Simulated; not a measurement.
# TiAl4Ni3: from a guess to a relaxed structure, part 2 of 4

Where does this trial cell of TiAl4Ni3 go when cell and atoms are let free?

DFT PBE, scalar-relativistic, plane waves, PAW. Earlier steps stand in the parts before.

## (3) Coarse relaxation

Input file input.yaml:

```yaml
crystal:
  lattice:
    - [5.97938784, 0.0, 0.0]
    - [0.0, 5.97938784, 0.0]
    - [0.0, 0.0, 2.98969392]
  atoms:
    - { symbol: Ti, position: [0.5, 0.5, 0.5] }
    - { symbol: Al, position: [0.25, 0.75, 0.0] }
    - { symbol: Al, position: [0.25, 0.25, 0.0] }
    - { symbol: Al, position: [0.75, 0.75, 0.0] }
    - { symbol: Al, position: [0.75, 0.25, 0.0] }
    - { symbol: Ni, position: [0.5, 0.0, 0.5], spin: 2.0 }
    - { symbol: Ni, position: [0.0, 0.0, 0.5], spin: 2.0 }
    - { symbol: Ni, position: [0.0, 0.5, 0.5], spin: 2.0 }
basis:
  ecutwfc: 420
kpoints:
  mp_grid: { grid: [4, 4, 6] }
hamiltonian:
  xc: pbe
scf:
  occupations: { method: gaussian, width: 0.1 }
  lower_state_search: "off"
output:
  forces: true
  stress: true
  eigenvalues: true
  populations: true
magnetization:
  spin_polarized: true
relax:
  adjacent_minimum: "off"
  f_tol: 0.04
  max_steps: 70
  cell: { stress_tol: 0.4 }
```

Command:

```sh
$ dft run input.yaml --threads 1 --pin off --max-ram 2560MiB --backend cpu --events-out ev --progress --plain --runs-dir out
```

Output:

```text
Warning: RAYON_NUM_THREADS=1 ignored (pool sized by the plan → 1); use --threads N
Engine: dft, x86_64-unknown-linux-gnu
Pseudopotentials: kind: paw
Pseudopotential: Ti, paw, valence charge 12, recommended cutoff 420 eV (normal), Ti.paw
Pseudopotential: Al, paw, valence charge 3, recommended cutoff 420 eV (normal), Al.paw
Pseudopotential: Ni, paw, valence charge 18, recommended cutoff 420 eV (normal), Ni.paw
Functional definition: PBE
  parameter kappa = 0.804
  parameter beta = 0.06672455060314922
  exchange = pbe_x(kappa = kappa, mu = beta*pi^2/3)
  correlation = pbe_c(beta = beta)
Crystal: 8 atoms, lattice volume = 106.891 Å³
Basis set: ecut = 420 eV, 2017 PW (Γ), exchange–correlation on 80×80×40 points (8 copies of the dense FFT grid, shifted against one another)
Bands: 51, of which v1, the nominal top of the filled ones, is band 39 counted from 1 (38 counted from 0)
Symmetry: 16 space group operations
Space group: P4/mmm (ITA 123), of the structure as read, at distance tolerance 4.7e-5 Å
Magnetic group: BNS 123.339 (UNI 999), of the structure as read, at distance tolerance 4.7e-5 Å
k-points: 24 of 96
Non-local potential: Ti, projectors of the file, l = 0: 3, l = 1: 2, l = 2: 3, l = 3: 1
Non-local potential: Al, projectors of the file, l = 0: 2, l = 1: 2, l = 2: 1
Non-local potential: Ni, projectors of the file, l = 0: 3, l = 1: 2, l = 2: 3, l = 3: 1
PAW form: soft (Blöchl's): semilocal exchange-correlation on the pseudo side does not see the compensation charge
PAW one-centre angular grid: Ti, 590 points (default); XC on 64 Gauss nodes
PAW one-centre angular grid: Al, 110 points (default); XC on 64 Gauss nodes
PAW one-centre angular grid: Ni, 590 points (default); XC on 64 Gauss nodes
Initial density: superposition of atomic densities (chi_scale 0.1, normalization cell)
Starting moments: Σ|m| = 6 μB on 3 of 8 sites
Initial wavefunctions: pseudopotential atomic-orbital guess
Functional: x = pbe(κ = 0.804, μ = 0.2195149727645171), c = pbe(β = 0.06672455060314922)
SCF iter   1: F=—  HF=-22172.228725 eV  |F-HF|=—  |Δ(HF+E_count)|=         —  Δρ=1.61e-1 (↑7.31e-2 ↓1.61e-1)  dr2=8.85e0  dr2_m=1.31e1  M=1.166 μB ∫|m|=1.756 μB  β_m=0.30  ethr=3.10e-3  ⟨swp⟩=9.1  Hψ=10380  notcnv=0  defer=8
preconditioner: auto → Kerker (q_TF=auto, 2.589 Å⁻¹)  [metal: Δε(μ)=0.023 eV  Ē_g=6.654 eV  σ=0.100 eV  W_gap=0.13  n_scr=38 (ndim 8)  ℏωp=24.4 eV  f_vac=0.000  D(μ)=4.83/eV (n_scr^D=38)]
spin=Collinear: Kerker preconditioning applied to the charge; magnetization (m = ρ↑ − ρ↓) channel mixes plain (no charge-response kernel on spin).
SCF iter   2: F=—  HF=-22171.849744 eV  |F-HF|=—  |Δ(HF+E_count)|=   3.79e-1  Δρ=1.20e-1 (↑1.20e-1 ↓5.81e-2)  dr2=9.37e0  dr2_m=7.19e0  M=2.055 μB ∫|m|=3.012 μB  β_m=0.30  ethr=3.10e-3  ⟨swp⟩=2.5  Hψ=4171  notcnv=0  defer=230
SCF iter   3: F=—  HF=-22171.342143 eV  |F-HF|=—  |Δ(HF+E_count)|=   5.08e-1  Δρ=1.22e-1 (↑9.32e-2 ↓1.22e-1)  dr2=2.00e0  dr2_m=1.12e1  M=1.505 μB ∫|m|=2.288 μB  β_m=0.30  ethr=3.10e-3  ⟨swp⟩=2.2  Hψ=3801  notcnv=0  defer=235
SCF iter   4: F=—  HF=-22171.502057 eV  |F-HF|=—  |Δ(HF+E_count)|=   1.60e-1  Δρ=8.80e-2 (↑7.71e-2 ↓8.80e-2)  dr2=4.56e-1  dr2_m=6.63e0  M=1.316 μB ∫|m|=2.012 μB  β_m=0.30  ethr=2.57e-3  ⟨swp⟩=2.2  Hψ=3086  notcnv=0  defer=234
Mixer restart at iter 4: flushing history
spin-set hold released at iteration 4 (the charge has settled, or the pull on large starting moments outlasts its swing): the magnetisation degrees of freedom join the quasi-Newton model from the next iteration; the mixer history was flushed
SCF iter   5: F=—  HF=-22171.850054 eV  |F-HF|=—  |Δ(HF+E_count)|=   3.48e-1  Δρ=6.63e-2 (↑6.63e-2 ↓5.94e-2)  dr2=2.60e-1  dr2_m=3.83e0  M=1.211 μB ∫|m|=1.837 μB  β_m=0.65  ethr=5.85e-4  ⟨swp⟩=2.1  Hψ=3296  notcnv=0  defer=233
SCF iter   6: F=—  HF=-22175.004985 eV  |F-HF|=—  |Δ(HF+E_count)|=    3.15e0  Δρ=1.13e-1 (↑6.28e-2 ↓1.13e-1)  dr2=2.46e1  dr2_m=9.32e-1  M=0.318 μB ∫|m|=0.637 μB  β_m=0.34  ethr=3.33e-4  ⟨swp⟩=3.9  Hψ=5899  notcnv=0  defer=238  recentre
SCF iter   7: F=—  HF=-22172.425551 eV  |F-HF|=—  |Δ(HF+E_count)|=    2.58e0  Δρ=3.23e-2 (↑1.89e-2 ↓3.23e-2)  dr2=5.05e-1  dr2_m=5.93e-1  M=0.367 μB ∫|m|=0.750 μB  β_m=0.34  ethr=3.33e-4  ⟨swp⟩=3.2  Hψ=5839  notcnv=0  defer=227
SCF iter   8: F=—  HF=-22172.472402 eV  |F-HF|=—  |Δ(HF+E_count)|=   4.69e-2  Δρ=1.07e-2 (↑7.42e-3 ↓1.07e-2)  dr2=1.30e-1  dr2_m=5.05e-2  M=0.192 μB ∫|m|=0.405 μB  β_m=0.38  ethr=3.33e-4  ⟨swp⟩=2.0  Hψ=3497  notcnv=0  defer=226
SCF iter   9: F=—  HF=-22172.475826 eV  |F-HF|=—  |Δ(HF+E_count)|=   3.42e-3  Δρ=3.46e-3 (↑3.39e-3 ↓3.46e-3)  dr2=7.85e-3  dr2_m=1.03e-2  M=0.116 μB ∫|m|=0.262 μB  β_m=0.69  ethr=1.66e-4  ⟨swp⟩=2.0  Hψ=2916  notcnv=0  defer=226
SCF iter  10: F=—  HF=-22172.486408 eV  |F-HF|=—  |Δ(HF+E_count)|=   1.06e-2  Δρ=2.04e-3 (↑1.80e-3 ↓2.04e-3)  dr2=1.33e-2  dr2_m=1.31e-3  M=0.073 μB ∫|m|=0.123 μB  β_m=0.71  ethr=1.01e-5  ⟨swp⟩=2.0  Hψ=3814  notcnv=0  defer=226
SCF iter  11: F=—  HF=-22172.486956 eV  |F-HF|=—  |Δ(HF+E_count)|=   5.48e-4  Δρ=1.77e-3 (↑1.25e-3 ↓1.77e-3)  dr2=8.63e-3  dr2_m=3.53e-4  M=0.053 μB ∫|m|=0.071 μB  β_m=0.73  ethr=1.01e-5  ⟨swp⟩=2.0  Hψ=3073  notcnv=0  defer=226
SCF iter  12: F=—  HF=-22172.486684 eV  |F-HF|=—  |Δ(HF+E_count)|=   2.72e-4  Δρ=7.71e-4 (↑6.17e-4 ↓7.71e-4)  dr2=1.47e-3  dr2_m=1.87e-4  M=0.042 μB ∫|m|=0.053 μB  β_m=0.86  ethr=1.01e-5  ⟨swp⟩=1.0  Hψ=2240  notcnv=0  defer=226
SCF iter  13: F=—  HF=-22172.486907 eV  |F-HF|=—  |Δ(HF+E_count)|=   2.22e-4  Δρ=7.87e-4 (↑5.48e-4 ↓7.87e-4)  dr2=1.82e-3  dr2_m=2.81e-5  M=0.015 μB ∫|m|=0.023 μB  β_m=0.93  ethr=1.88e-6  ⟨swp⟩=2.0  Hψ=3179  notcnv=0  defer=226
SCF iter  14: F=—  HF=-22172.486849 eV  |F-HF|=—  |Δ(HF+E_count)|=   5.71e-5  Δρ=4.57e-4 (↑2.78e-4 ↓4.57e-4)  dr2=5.74e-4  dr2_m=1.62e-5  M=0.007 μB ∫|m|=0.013 μB  β_m=0.90  ethr=1.88e-6  ⟨swp⟩=1.2  Hψ=2322  notcnv=0  defer=226
SCF iter  15: F=—  HF=-22172.486832 eV  |F-HF|=—  |Δ(HF+E_count)|=   1.71e-5  Δρ=2.24e-4 (↑2.24e-4 ↓1.29e-4)  dr2=1.29e-4  dr2_m=3.19e-6  M=0.004 μB ∫|m|=0.007 μB  β_m=0.80  ethr=7.36e-7  ⟨swp⟩=2.0  Hψ=2668  notcnv=0  defer=226
SCF iter  16: F=—  HF=-22172.486836 eV  |F-HF|=—  |Δ(HF+E_count)|=   3.40e-6  Δρ=9.04e-5 (↑8.92e-5 ↓9.04e-5)  dr2=2.50e-5  dr2_m=6.08e-7  M=0.002 μB ∫|m|=0.004 μB  β_m=0.69  ethr=1.66e-7  ⟨swp⟩=1.8  Hψ=2547  notcnv=0  defer=226
SCF iter  17: F=—  HF=-22172.486859 eV  |F-HF|=—  |Δ(HF+E_count)|=   2.34e-5  Δρ=4.10e-5 (↑4.10e-5 ↓3.08e-5)  dr2=4.48e-6  dr2_m=1.14e-7  M=0.001 μB ∫|m|=0.002 μB  β_m=0.75  ethr=3.20e-8  ⟨swp⟩=1.4  Hψ=2461  notcnv=0  defer=226
SCF iter  18: F=—  HF=-22172.486859 eV  |F-HF|=—  |Δ(HF+E_count)|=   1.06e-7  Δρ=7.11e-6 (↑7.11e-6 ↓6.06e-6)  dr2=1.33e-7  dr2_m=8.39e-9  M=0.000 μB ∫|m|=0.000 μB  β_m=0.87  ethr=5.74e-9  ⟨swp⟩=1.6  Hψ=2405  notcnv=0  defer=226
iter 19 did not close the SCF: its close was put off for a magnetic moment that had not settled (scf_convergence_deferred on its scf_iter line)
SCF iter  19: F=-22172.486859 eV  HF=-22172.486859 eV  |F-HF|=1.44e-8  |Δ(HF+E_count)|=   1.02e-8  Δρ=2.30e-6 (↑1.93e-6 ↓2.30e-6)  dr2=1.43e-8  dr2_m=5.48e-10  M=0.000 μB ∫|m|=0.000 μB  β_m=0.86  ethr=1.28e-10  ⟨swp⟩=10.5  Hψ=9437  notcnv=0
SCF iter  20: F=-22172.486859 eV  HF=-22172.486859 eV  |F-HF|=1.83e-9  |Δ(HF+E_count)|=  6.40e-10  Δρ=7.34e-7 (↑6.80e-7 ↓7.34e-7)  dr2=2.02e-9  dr2_m=2.32e-11  M=0.000 μB ∫|m|=0.000 μB  ethr=1.83e-11  ⟨swp⟩=1.6  Hψ=6099  notcnv=0
WARN: the starting moments were not kept: the SCF closed with an absolute magnetisation of 2.3e-5 μB, where they sum to 6 μB in size (3 sites). That is at most 0.1 of that sum. Measured as dr2_m measures the in/out step, that magnetisation stands 1.0e-10 eV from none, at or under the dr2_threshold of 1.0e-7 eV: it is no larger than a step whose dr2_m would equal this threshold. The system may hold no moment; this SCF shows only that its start led to no more than that. To try another start: raise the starting moments (crystal.atoms[].spin, magnetization.per_species, magnetization.initial_magnetization, or on a non-collinear deck that types none of these the spinor_matrix: blocks that start its atoms; where the total moment is fixed, keep their sum and leave initial_magnetization as it is; typed ones take the place of any that the run laid by itself, positive ones on a crystal's lanthanoids without a Hubbard term where scf.initial_density.shell_occupations: [] is typed) or, if the notice of its spin-set hold's release reads "site moments contracting" or "site moments show no strong build", lengthen the hold (scf.mixing.spin_hold: { on: { confirm: 4 } }). Each may lead to a state that holds a moment. A second SCF, from the converged charge density, with the starting moments and any scf.initial_density.shell_occupations laid on it anew, would have followed, and was not run: the deck does not ask for one (magnetization.retry_lost_moments is false, the default). To let it run, set magnetization.retry_lost_moments: true and run the deck again, where that key's refused combinations let it; where memory then withholds it, that run's warning says so.
SCF 1 converged in 20 iterations: F = -22172.486859 eV  dr2 = 2.02e-9
relax step   1: F+E_penalty+E_count = -22172.48685903 eV  Δ(F+E_penalty+E_count) = +0.000e0 eV  max|allowed force component| = 1.044e0 eV/Å  Δτ_max = 0.0000 Å  P = -0.836 GPa  Ω = 106.891 Å³  (20 SCF iters, dr2 threshold 1.00e-7 eV, accepted)
[... 23 lines left out ...]
relax step   2: F+E_penalty+E_count = -22172.85098840 eV  Δ(F+E_penalty+E_count) = -3.641e-1 eV  max|allowed force component| = 1.562e-1 eV/Å  Δτ_max = 0.1051 Å  P = -0.639 GPa  Ω = 106.344 Å³  energy of the carried Pulay correction = +1.823e-4 eV  (12 SCF iters, dr2 threshold 8.00e-7 eV, accepted)
[... 15 lines left out ...]
relax step   3: F+E_penalty+E_count = -22172.86700930 eV  Δ(F+E_penalty+E_count) = -1.602e-2 eV  max|allowed force component| = 6.400e-3 eV/Å  Δτ_max = 0.0201 Å  P = +0.400 GPa  Ω = 105.652 Å³  energy of the carried Pulay correction = +4.142e-4 eV  (9 SCF iters, dr2 threshold 8.00e-7 eV, accepted)
[... 20 lines left out ...]
relax step   4: F+E_penalty+E_count = -22172.87473023 eV  Δ(F+E_penalty+E_count) = -7.721e-3 eV  max|allowed force component| = 3.873e-2 eV/Å  Δτ_max = 0.0072 Å  P = +0.230 GPa  Ω = 105.831 Å³  energy of the carried Pulay correction = +3.538e-4 eV  (11 SCF iters, dr2 threshold 8.00e-7 eV, accepted)
[... 21 lines left out ...]
relax step   5: F+E_penalty+E_count = -22172.87646864 eV  Δ(F+E_penalty+E_count) = -1.738e-3 eV  max|allowed force component| = 8.027e-3 eV/Å  Δτ_max = 0.0006 Å  P = +0.072 GPa  Ω = 105.959 Å³  energy of the carried Pulay correction = +3.111e-4 eV  (11 SCF iters, dr2 threshold 5.26e-7 eV, accepted)
[... 15 lines left out ...]
relax step   6: F+E_penalty+E_count = -22172.87629414 eV  Δ(F+E_penalty+E_count) = +1.745e-4 eV  max|allowed force component| = 7.889e-3 eV/Å  Δτ_max = 0.0000 Å  P = +0.075 GPa  Ω = 105.959 Å³  stress off target by 2.50e-1 GPa  SCF on the basis re-selected at this cell (its energy is not comparable with the rows above)  (7 SCF iters)
basis re-selected at this cell: Δ(F+E_penalty+E_count) = +1.745e-4 eV, ΔP = +0.003 GPa vs the last step (what re-selecting the basis moved, of the pressure what is left beyond the Pulay correction that the steps carried, after the strain that the cell walked since its last selection, with what the two solves' SCF thresholds leave and, on support functions, any second-order correction that the steps lacked; it is no measure of the basis error at this ecutwfc). The dense FFT grid was sized anew with the basis: this SCF ran on 45×45×20 points, the steps before it on 40×40×20, so part of this shift can come from that change (see relax.cell in the input reference). This SCF's stress stands 2.50e-1 GPa from its target on what of the cell is left free (relax.cell.stress_tol is 4.00e-1 GPa) and its largest allowed force component is 7.89e-3 eV/Å (relax.f_tol is 4.00e-2 eV/Å): within both
SCF converged after 7 iterations
Magnetization: -0.0000 μB (39.0000 up, 39.0000 down)
Absolute magnetization: 0.0000 μB (∫|ρ↑−ρ↓|, with the PAW one-centre terms)
Spin contamination: 0.0000 ħ² per cell (⟨S²⟩ above its minimum at these occupations)
Per-site moments (μB) at R_I (Å): [(-6.0984709987888665e-6, 1.111058227026233), (-8.547154822458694e-8, 1.020338981556962), (-8.547154817419857e-8, 1.020338981556962), (-8.547154822616206e-8, 1.020338981556962), (-8.547154816353805e-8, 1.020338981556962), (-3.369730444791244e-7, 1.066663494530345), (3.2367309933384883e-7, 1.020338981556962), (-3.369730441770877e-7, 1.066663494530345)]
Free energy (F): -22172.876294 eV
Harris-Foulkes:  -22172.876294 eV  (|F-HF|=7.02e-10)
Internal energy: -22172.859575 eV  (E = F + TS)
E sigma→0 (E₀):  -22172.867935 eV
Entropy (-TS):   -0.016719 eV (-2.090 meV/atom)
Fermi energy:    12.812063 eV
--- Per-component energies (eV) ---
  E_band       = -1213.589343
  E_kinetic    = 1227.171696
  E_local      = -15004.808013  (includes V_loc(G=0)·N_el)
  E_nonlocal   = 1965.143407
  E_hartree    = 6477.216088
  E_xc         = -514.900131
  E_vxc        = -571.236795  (∫ρ·V_xc dr)
  E_paw        = -7818.762451  (= ΣΔE_a)
  E_vpaw       = -1784.287154  (= ΣTr[D̂ρ^β])
  E_aug_tail   = 0.001722  (compensation charges beyond the density's cutoff)
  E_ewald      = -8503.921893
  E_smearing   = -0.016719  (= −TS)
  E_closure    = -0.000000  (closes the sum)
  Σ components = -22172.876294   (vs F -22172.876294, Δ=0.00e0)
--- Forces (eV/Å), atoms counted from 1 ---
  atom   1  Ti     0.00000000     0.00000000     0.00000000
  atom   2  Al     0.00788862    -0.00788862     0.00000000
  atom   3  Al     0.00788862     0.00788862     0.00000000
  atom   4  Al    -0.00788862    -0.00788862     0.00000000
  atom   5  Al    -0.00788862     0.00788862     0.00000000
  atom   6  Ni    -0.00000000     0.00000000     0.00000000
  atom   7  Ni     0.00000000     0.00000000     0.00000000
  atom   8  Ni     0.00000000     0.00000000     0.00000000
  max |Σ_I F_I| component: 3.47e-18 eV/Å
--- Stress (GPa, compression-positive) ---
       -0.012178       0.000000       0.000000
        0.000000      -0.012178       0.000000
        0.000000       0.000000       0.250118
  P = ⅓ Tr σ = 0.0753 GPa (0.753 kbar)
--- Band table (eV; the first three rows and the last of 48) ---
  k-point 0 ↑: bands = ["-90.6141", "-90.3214", "-90.3214", "-51.0378", "-51.0378", "-51.0050", "-50.7814", "-50.7814", "-50.7596", "-50.7596", "-50.6443", "-50.6442", "-43.6580", "-20.0137", "-20.0137", "-19.7019", "2.2699", "6.0833", "6.0833", "6.3515", "6.7805", "7.5957", "9.7393", "9.9109", "9.9812", "10.1922", "10.1922", "10.5055", "10.6709", "10.6709", "10.7087", "10.7526", "11.2773", "11.2773", "11.3622", "11.3622", "11.3696", "11.7396", "12.4126", "12.4755", "14.7663", "14.8291", "14.8291", "15.3391", "16.2998", "17.4397", "17.4397", "18.6099", "20.5179", "20.5179", "20.9276"]
[... 3 lines left out ...]
--- Relaxed structure (5 steps of the walk, 5 accepted, 1 SCFs on fresh bases) ---
  F+E_penalty+E_count = -22172.87629414 eV   max|allowed force component| = 7.889e-3 eV/Å   (the final SCF, on the basis selected at the relaxed cell)
  cell:  # Å, volume = 105.9589 Å³
    - [6.0378545293557675, -4.853039355112682e-34, 0.0]
    - [-4.853039355112682e-34, 6.0378545293557675, 0.0]
    - [0.0, 0.0, 2.90651214161127]
  atoms:
    - { symbol: Ti, position: [0.49999999999999994, 0.49999999999999994, 0.4999999999999999] }
    - { symbol: Al, position: [0.23441450392721142, 0.7655854960727886, 0.0] }
    - { symbol: Al, position: [0.23441450392721142, 0.23441450392721142, 0.0] }
    - { symbol: Al, position: [0.7655854960727886, 0.7655854960727886, 0.0] }
    - { symbol: Al, position: [0.7655854960727886, 0.23441450392721142, 0.0] }
    - { symbol: Ni, position: [0.49999999999999994, -2.8898396602398227e-19, 0.4999999999999999] }
    - { symbol: Ni, position: [2.742514501090341e-19, -2.889839660239822e-19, 0.4999999999999999] }
    - { symbol: Ni, position: [2.7425145010903414e-19, 0.49999999999999994, 0.4999999999999999] }
--- Löwdin populations: 8 sites ---
  site symbol       q [e]    m [muB]
     0     Ti     11.5769    -0.0000
     1     Al      3.3335    -0.0000
     2     Al      3.3335    -0.0000
     3     Al      3.3335    -0.0000
     4     Al      3.3335    -0.0000
     5     Ni     17.4978    -0.0000
     6     Ni     17.4945     0.0000
     7     Ni     17.4978    -0.0000
  spilling = 0.007678 (of n_electrons = 78.000000)
```

It took 4.5 min on 1 thread of Intel Xeon at 2.50GHz (Skylake/Cascade Lake), shared host; peak memory 0.57 GiB.

Relaxation path:

```
step  energy from step 1 (eV/cell)  largest force component (eV/Å)  pressure (GPa)  volume (Å³)
   1                        0.0000                          1.0439           -0.84       106.89
   2                       -0.3641                          0.1562           -0.64       106.34
   3                       -0.3802                          0.0064            0.40       105.65
   4                       -0.3879                          0.0387            0.23       105.83
   5                       -0.3896                          0.0080            0.07       105.96
   6                       -0.3894                          0.0079            0.08       105.96
```

Step 1 is the start. Step 6 repeats the geometry before it on a plane-wave basis chosen anew for that cell, so its energy need not be comparable with the rows above.

|  | before | after | change |
| --- | --- | --- | --- |
| a (Å) | 5.979 | 6.038 | +1.0 % |
| b (Å) | 5.979 | 6.038 | +1.0 % |
| c (Å) | 2.990 | 2.907 | -2.8 % |
| volume (Å³/atom) | 13.36 | 13.24 | -0.9 % |
| shortest distance (Å) | 2.589 | 2.474 | -4.5 % |
| space group (0.01 Å) | P4/mmm | P4/mmm | same |

The run keeps the 16 symmetry operations of the start, so it could not have lowered the symmetry.

Per atom:

| atom | Löwdin electrons |
| --- | --- |
| Ti1 | 11.58 |
| Al2 | 3.33 |
| Al3 | 3.33 |
| Al4 | 3.33 |
| Al5 | 3.33 |
| Ni6 | 17.50 |
| Ni7 | 17.49 |
| Ni8 | 17.50 |

The Löwdin counts miss 0.60 of the 78 electrons, which the atomic orbitals do not span, so they are no charges.

(Part 2 of 4 ends here.)
